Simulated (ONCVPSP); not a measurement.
# Pseudopotential generation for lithium: ONCV, PBEsol

Do these settings give a usable potential? It is generated, then checked for transferability, scattering, ghosts and hardness.

The numbers are computed with ONCVPSP 4.0.1 (PBEsol, scalar-relativistic, spin-unpolarised reference atom).

## Step 1: The design

Typed settings, in words:

```json
{
  "element": "lithium (Li, Z = 3)",
  "type": "optimised norm-conserving Vanderbilt (ONCV)",
  "frozen core": "[He]",
  "valence charge": "1",
  "reference configuration": "2s1",
  "partial waves": "2s: rc 2.60 bohr, ncon 4, nbas 8, qcut 3.1 1/bohr, 2 projectors, debl 2.4 Ha; p scattering state at 0.24 Ha: rc 2.30 bohr, ncon 5, nbas 10, qcut 3.9 1/bohr, 2 projectors, debl 2.7 Ha; d scattering state at 0.37 Ha: rc 2.15 bohr, ncon 4, nbas 8, qcut 3.8 1/bohr, 3 projectors, debl 3 Ha",
  "local potential": "polynomial inside 1.35 bohr (lpopt 5, dvloc0 0 Ha)",
  "core correction": "not asked for"
}
```

The outer shells as boxes (Hund's rule for the drawing; the calculation is spin-unpolarised):

```
[He] core
2s [↑ ]
```

The nodes and maxima of the atom's own shells, from an earlier all-electron run, set the scale for the radii.

All-electron outer shells of the reference configuration (PBEsol, scalar-relativistic, ld1.x):

| shell | level (eV) | outermost node (bohr) | outermost maximum (bohr) |
| --- | --- | --- | --- |
| 1s | -51.37 | – | 0.36 |
| 2s | -2.82 | 0.84 | 3.16 |
| 2p | -1.06 | – | 3.91 |

## Step 2: Generation

The input, Li.dat:

```
# ATOM AND REFERENCE CONFIGURATION
# atsym  z   nc   nv     iexc    psfile
  Li 3.00    1    1  -116133      upf
#
#   n    l    f
    1    0    2.00
    2    0    1.00
#
# PSEUDOPOTENTIAL AND OPTIMIZATION
# lmax
    2
#
#   l,   rc,      ep,       ncon, nbas, qcut
    0    2.60    0.00    4    8    3.10
    1    2.30    0.24    5   10    3.90
    2    2.15    0.37    4    8    3.80
#
# LOCAL POTENTIAL
# lloc, lpopt,  rc(5),   dvloc0
    4    5    1.35    0.00
#
# VANDERBILT-KLEINMAN-BYLANDER PROJECTORs
# l, nproj, debl
    0    2    2.40
    1    2    2.70
    2    3    3.00
#
# MODEL CORE CHARGE
# icmod, fcfact, rcfact
    0    0.00    0.00
#
# LOG DERIVATIVE ANALYSIS
# epsh1, epsh2, depsh
   -2.00    5.00    0.02
#
# OUTPUT GRID
# rlmax, drl
    6.00    0.01
#
# TEST CONFIGURATIONS
# ncnf
    2
# nvcnf
#   n    l    f
    1
    2    0    0.50
#
    2
    2    0    0.00
    2    1    1.00
#
```

On the command line:

```bash
oncvpsp.x < Li.dat > Li.out
```

Output in Li.out (without the consistency checks and plot data):

```text
ONCVPSP  (Optimized Norm-Conservinng Vanderbilt PSeudopotential)
scalar-relativistic version 4.0.1

#   n    l    f        energy (Ha)
    1    0    2.00    -1.8879180E+00
    2    0    1.00    -1.0370434E-01

Reference configufation results
  iterations    20
  all-electron total energy (Ha)   -7.38781492D+00

Begin loop to  construct optimized pseudo wave functions
and semi-local pseudopoentials for all angular momenta

   Wellstate for l =  0  n =  5
     eigenvalue =   2.2963
     asymptotic potential =   2.7963
     half-point radius =  5.2395

Calculating optimized projector #   1

 for l=   0

    Fraction of norm inside rc  0.218953
    Optimizing pswf for qcut=   3.10 a_B^-1,  ecut=   4.79 Ha
    Residual kinetic energy error=  7.39D-06 Ha

    Energy error per electron        Cutoff
         Ha          eV             Ha
         0.01000     0.27211        0.42
         0.00100     0.02721        2.28
         0.00010     0.00272        3.53
         0.00001     0.00027        4.85

Calculating optimized projector #   2

 for l=   0

    Fraction of norm inside rc  0.171625
    Optimizing pswf for qcut=   3.10 a_B^-1,  ecut=   4.79 Ha
    Residual kinetic energy error=  1.08D-02 Ha

    Energy error per electron        Cutoff
         Ha          eV             Ha
         0.01000     0.27211        4.96
         0.00100     0.02721        9.76
         0.00010     0.00272       30.83
         0.00001     0.00027       35.87

   Wellstate for l =  1  n =  3
     eigenvalue =   0.2400
     asymptotic potential =   0.7400
     half-point radius =  8.9396

   Wellstate for l =  1  n =  5
     eigenvalue =   2.9400
     asymptotic potential =   3.4400
     half-point radius =  4.3955

Calculating optimized projector #   1

 for l=   1

    Fraction of norm inside rc  0.207959
    Optimizing pswf for qcut=   3.89 a_B^-1,  ecut=   7.57 Ha
    Residual kinetic energy error=  1.19D-04 Ha

    Energy error per electron        Cutoff
         Ha          eV             Ha
         0.01000     0.27211        2.51
         0.00100     0.02721        5.20
         0.00010     0.00272        7.87
         0.00001     0.00027       51.48

Calculating optimized projector #   2

 for l=   1

    Fraction of norm inside rc  0.196295
    Optimizing pswf for qcut=   3.89 a_B^-1,  ecut=   7.57 Ha
    Residual kinetic energy error=  9.89D-03 Ha

    Energy error per electron        Cutoff
         Ha          eV             Ha
         0.01000     0.27211        7.68
         0.00100     0.02721       20.74
         0.00010     0.00272       72.60
         0.00001     0.00027       81.79

   Wellstate for l =  2  n =  3
     eigenvalue =   0.3700
     asymptotic potential =   0.8700
     half-point radius =  5.0130

   Wellstate for l =  2  n =  5
     eigenvalue =   3.3700
     asymptotic potential =   3.8700
     half-point radius =  3.7113

   Wellstate for l =  2  n =  6
     eigenvalue =   6.3700
     asymptotic potential =   6.8700
     half-point radius =  3.4017

Calculating optimized projector #   1

 for l=   2

    Fraction of norm inside rc  0.067384
    Optimizing pswf for qcut=   3.81 a_B^-1,  ecut=   7.25 Ha
    Residual kinetic energy error=  2.08D-05 Ha

    Energy error per electron        Cutoff
         Ha          eV             Ha
         0.01000     0.27211        1.31
         0.00100     0.02721        1.93
         0.00010     0.00272        5.17
         0.00001     0.00027        9.68

Calculating optimized projector #   2

 for l=   2

    Fraction of norm inside rc  0.193657
    Optimizing pswf for qcut=   3.81 a_B^-1,  ecut=   7.25 Ha
    Residual kinetic energy error=  2.67D-03 Ha

    Energy error per electron        Cutoff
         Ha          eV             Ha
         0.01000     0.27211        6.66
         0.00100     0.02721       10.71
         0.00010     0.00272       23.83
         0.00001     0.00027       58.77

Calculating optimized projector #   3

 for l=   2

    Fraction of norm inside rc  0.196480
    Optimizing pswf for qcut=   3.81 a_B^-1,  ecut=   7.25 Ha
    Residual kinetic energy error=  7.89D-01 Ha

    Energy error per electron        Cutoff
         Ha          eV             Ha
         0.01000     0.27211       10.83
         0.00100     0.02721       13.76
         0.00010     0.00272       30.27
         0.00001     0.00027       53.97

Construct Vanderbilt / Kleinmman-Bylander projectors

B matrix Hermiticity error, ll=   0
   1   2    1.2837E-05

  Orthonormal projector coefficients  2.7419E+00  3.2392E-01

B matrix Hermiticity error, ll=   1
   1   2    7.8074E-07

  Orthonormal projector coefficients -1.7427E+00 -4.5214E-01

B matrix Hermiticity error, ll=   2
   1   2   -2.3867E-05
   1   3   -4.1702E-05
   2   3    8.0947E-05

  Orthonormal projector coefficients -9.6849E-01 -4.8970E-01  3.2772E-01

Pseudoatom total energy   -0.187817

Diagnostic tests using Vanderbilt-Kleinman-Bylander pseudopotentials
  1 or more projectors used as specified by nproj input data

   l    rcore       rmatch      e in        delta e   norm test  slope test

   0   2.6115779   2.6908711  -0.1037043  -0.0000001   1.0000017   0.9999997
   0   2.6115779   2.6908711   2.2962957   0.0000217   1.0000361   1.0000361

   1   2.3032729   2.3732052   0.2400000   0.0000007   1.0000003   1.0000003
   1   2.3032729   2.3732052   2.9400000   0.0000216   1.0000099   1.0000099

   2   2.1565901   2.2220689   0.3700000   0.0000037   1.0000308   1.0000308
   2   2.1565901   2.2220689   3.3700000   0.0000111   1.0000731   1.0000731
   2   2.1565901   2.2220689   6.3700000   0.0000688   1.0002680   1.0002680

 Testing for bound ghosts
   n   l    E NL Schr. Eq   E Basis Diag.   E Cutoff

   1   0       -0.103704       -0.093880     38.13

   2   1       -0.038788       -0.000725     94.08

 Testing for highly-localized positive-energy ghosts
       l    <radius>/rc     E Basis Diag.   E Cutoff

       0        0.982453        3.970685     38.13  WARNING - GHOST(+)

Test configuration 0

   n   l     f        eae           eps        diff
   1   0  2.0000   -1.88791799
   2   0  1.0000   -0.10370434   -0.10370441   -7.04D-08

    Total energies and differences
      AE_ref= -7.38781492D+00  AE_tst= -7.38781492D+00  dif=  0.00D+00
      PS_ref= -1.87817120D-01  PS_tst= -1.87817120D-01  dif= -1.94D-16
      PSP excitation error=  1.94D-16

Test configuration 1

   n   l     f        eae           eps        diff
   1   0  2.0000   -2.03020864
   2   0  0.5000   -0.19286282   -0.19216984    6.93D-04

    Total energies and differences
      AE_ref= -7.38781492D+00  AE_tst= -7.31383449D+00  dif=  7.40D-02
      PS_ref= -1.87817120D-01  PS_tst= -1.13945575D-01  dif=  7.39D-02
      PSP excitation error=  1.09D-04

Test configuration 2

psatom: WARNING lschvkbb convergence error n,l,iter=   2   1   2
ea(ii),et,emin,emax -1.711927E-01 -1.540734E-01 -1.540734E-01 -1.540734E-01
run_config: WARNING for fully non-local PS atom, stg. 2
 WARNING no output for configuration 3
```

It took 3.4 s on 1 thread, shared host.

Partial waves on a coarse radial grid (AE all-electron, PS pseudo):

| r (bohr) | 2s AE | 2s PS |
| --- | --- | --- |
| 0.130 | -0.1386 | 0.0138 |
| 0.260 | -0.1828 | 0.0283 |
| 0.390 | -0.1743 | 0.0445 |
| 0.520 | -0.1372 | 0.0628 |
| 0.650 | -0.0853 | 0.0840 |
| 0.780 | -0.0269 | 0.1081 |
| 0.910 | 0.0332 | 0.1353 |
| 1.040 | 0.0920 | 0.1651 |
| 1.170 | 0.1478 | 0.1971 |
| 1.300 | 0.1997 | 0.2305 |
| 1.430 | 0.2471 | 0.2647 |
| 1.560 | 0.2900 | 0.2990 |
| 1.690 | 0.3284 | 0.3326 |
| 1.820 | 0.3630 | 0.3646 |
| 1.950 | 0.3940 | 0.3943 |
| 2.080 | 0.4211 | 0.4210 |
| 2.210 | 0.4444 | 0.4443 |
| 2.340 | 0.4639 | 0.4639 |
| 2.470 | 0.4800 | 0.4800 |
| 2.600 | 0.4929 | 0.4929 |
| 2.730 | 0.5026 | 0.5026 |
| 2.860 | 0.5096 | 0.5096 |
| 2.990 | 0.5140 | 0.5140 |
| 3.120 | 0.5161 | 0.5161 |
| 3.250 | 0.5159 | 0.5159 |
| 3.380 | 0.5138 | 0.5138 |

## Step 3: The configuration tests of the same run

1 test gave no usable energy difference (2s0 2p1).

Excitation and ionisation energies from 2s1, with the error of the potential.

```csv
valence configuration,charge,ΔE all-electron (eV),error AE − PS (meV)
2s0.5,+0.5,2.013,+3.0
```

## Step 4: Logarithmic derivatives

Taken from the files of the generation run. The phase is arctan(r·R′/R) of the radial function R, unwrapped, with energies in Ha. A pole is an energy at which the radial function vanishes at the test radius. The pseudo phase is shifted by a multiple of π to meet the all-electron one at the reference energy. Levels narrower than the energy grid can be missing from the poles. n/a: a narrow level or a reset projector energy made the automatic matching unsafe. The last column is the largest difference on the grid between −0.5 and +0.5 Ha.

| channel | radius (bohr) | reference (Ha) | poles AE | poles PS | window around the reference with phases within 0.05 rad (Ha) | largest difference near zero (rad) |
| --- | --- | --- | --- | --- | --- | --- |
| s | 2.64 | -0.10 | 0.82, 3.93 | 0.81, 3.56 | n/a | n/a |
| p | 2.33 | 0.24 | 0.93, 4.10 | 0.93, 4.11 | the whole range | 0.000 |
| d | 2.18 | 0.37 | 2.72 | 2.72 | the whole range | 0.000 |

Phases (rad) along the scan:

| E (Ha) | s AE | s PS | p AE | p PS |
| --- | --- | --- | --- | --- |
| -1.98 | 1.300 | -1.825 | 1.291 | 1.291 |
| -1.62 | -1.858 | -1.865 | 1.251 | 1.251 |
| -1.26 | -1.924 | -1.928 | 1.191 | 1.191 |
| -0.90 | -2.041 | -2.045 | 1.088 | 1.088 |
| -0.54 | -2.334 | -2.337 | 0.870 | 0.870 |
| -0.18 | -3.366 | -3.366 | 0.223 | 0.224 |
| 0.18 | -4.317 | -4.318 | -0.901 | -0.901 |
| 0.54 | -4.599 | -4.602 | -1.360 | -1.360 |
| 0.90 | -4.741 | -4.746 | -1.560 | -1.560 |
| 1.26 | -4.872 | -4.879 | -1.717 | -1.716 |
| 1.62 | -5.110 | -5.123 | -1.958 | -1.956 |
| 1.98 | -6.185 | -6.207 | -2.804 | -2.797 |
| 2.34 | -7.400 | -7.400 | -4.109 | -4.108 |
| 2.70 | -7.643 | -7.647 | -4.434 | -4.434 |
| 3.06 | -7.739 | -7.751 | -4.557 | -4.557 |
| 3.42 | -7.796 | -7.825 | -4.626 | -4.626 |
| 3.78 | -7.838 | -7.923 | -4.676 | -4.675 |
| 4.14 | -7.876 | -9.258 | -4.717 | -4.716 |
| 4.50 | -7.916 | -10.856 | -4.758 | -4.755 |
| 4.86 | -7.967 | -10.942 | -4.804 | -4.798 |

## Step 5: Plane-wave cutoff and ghosts

From the same output: the cutoffs (Ha) at which the residual kinetic energy of the hardest occupied pseudo-wave falls to 1 and 0.1 mHa per electron are 2.3 Ha and 3.5 Ha.

The program's own ghost test: no bound ghost flagged; GHOST(+) flagged for s at 108.0 eV.

Cutoff (Ha) at which the first wave of each channel reaches a given error (Ha per electron):

| error | s | p | d |
| --- | --- | --- | --- |
| 1.0e-02 | 0.4 | 2.5 | 1.3 |
| 3.2e-03 | 1.5 | 3.9 | 1.6 |
| 1.0e-03 | 2.3 | 5.2 | 1.9 |
| 3.2e-04 | 3.0 | 6.5 | 3.6 |
| 1.0e-04 | 3.5 | 7.9 | 5.2 |
| 3.2e-05 | 4.1 | 21.5 | 6.7 |
| 1.0e-05 | 4.8 | 51.5 | 9.7 |

## Step 6: Summary of results

| quantity | value |
| --- | --- |
| cutoffs for 1 and 0.1 mHa per electron, occupied waves | 2.3 Ha and 3.5 Ha |
| bound ghosts | none found |
| GHOST(+) flags | s at 108 eV |
| largest test error (AE − PS) | +3.0 meV, for 2s0.5 (1 test unsolved) |
| largest phase difference near zero energy, channels read | 0.000 rad |

By total energies transferability is very good where solved: the largest error is 3.0 meV on 2.0 eV, for 2s0.5. Of the tests 1 gave no usable energy difference, which is a warning in itself. It counts as soft on the atom at that tolerance, with 2.3 Ha needed at the looser tolerance. That counts occupied waves only; other projectors can need more. The program's ghost test flags no bound state. Near zero energy the phases of the channels with partial waves that could be evaluated agree within 0.001 rad. The program also flags highly localised states, GHOST(+) (s). These are tests on the free atom; a crystal test is still owed.
